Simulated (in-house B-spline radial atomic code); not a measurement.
**Hs¹³⁺: ionisation energy by several methods**

The task here is to estimate one member of a computed series from the others.

Program: in-house B-spline radial atomic code version 1. Level of theory: scalar-relativistic (X2C), several functionals, spin-polarised; spherical all-electron atom at the radial basis limit. These are calculated values, not measurements, unless marked.

## The system

```
element       : hassium (Z = 108)
charge        : +13
electrons     : 95
configuration : [Rn] 5f9
nucleus       : Fermi, rms radius 5.967 fm
```

The outer shells:

[Rn] 5f9
```
[Rn] core
5f [↑↓][↑↓][↑ ][↑ ][↑ ][↑ ][↑ ]
```

Where spins are not typed, each open shell is filled with up spins first.

The first run:

The run's settings:

```ini
Z = 108
electrons = 95.0
configuration = [Rn] 5f9
hamiltonian = x2c
method = pw91,pw91
spin_polarised = True
nucleus = fermi
rms_radius = 5.966643181944908
mass_number = 269
atomic_mass = 269.133649
speed_of_light = 137.035999084
```

Among the steps run: PW91; exchange-only LDA; TPSS; M06-L.

One of the session's tables, all rows but one given; the rest of the session is left out.

| method | ΔSCF (eV) |
| --- | --- |
| exchange-only LDA | ? |
| PW91 | 288.04 |
| TPSS | 287.66 |
| M06-L | 287.57 |

Q: Estimate the row for exchange-only LDA from the others.

The run gave: ΔSCF (eV): 285.76. In the column «ΔSCF (eV)» it is the lowest.

Members of this set that are not shown: 3 used exact exchange with fractional occupations of an open shell, which is unsound here.

Cost: 4 timed runs behind this took 0.5 to 6.9 s of wall time each, on one thread (processor not recorded).
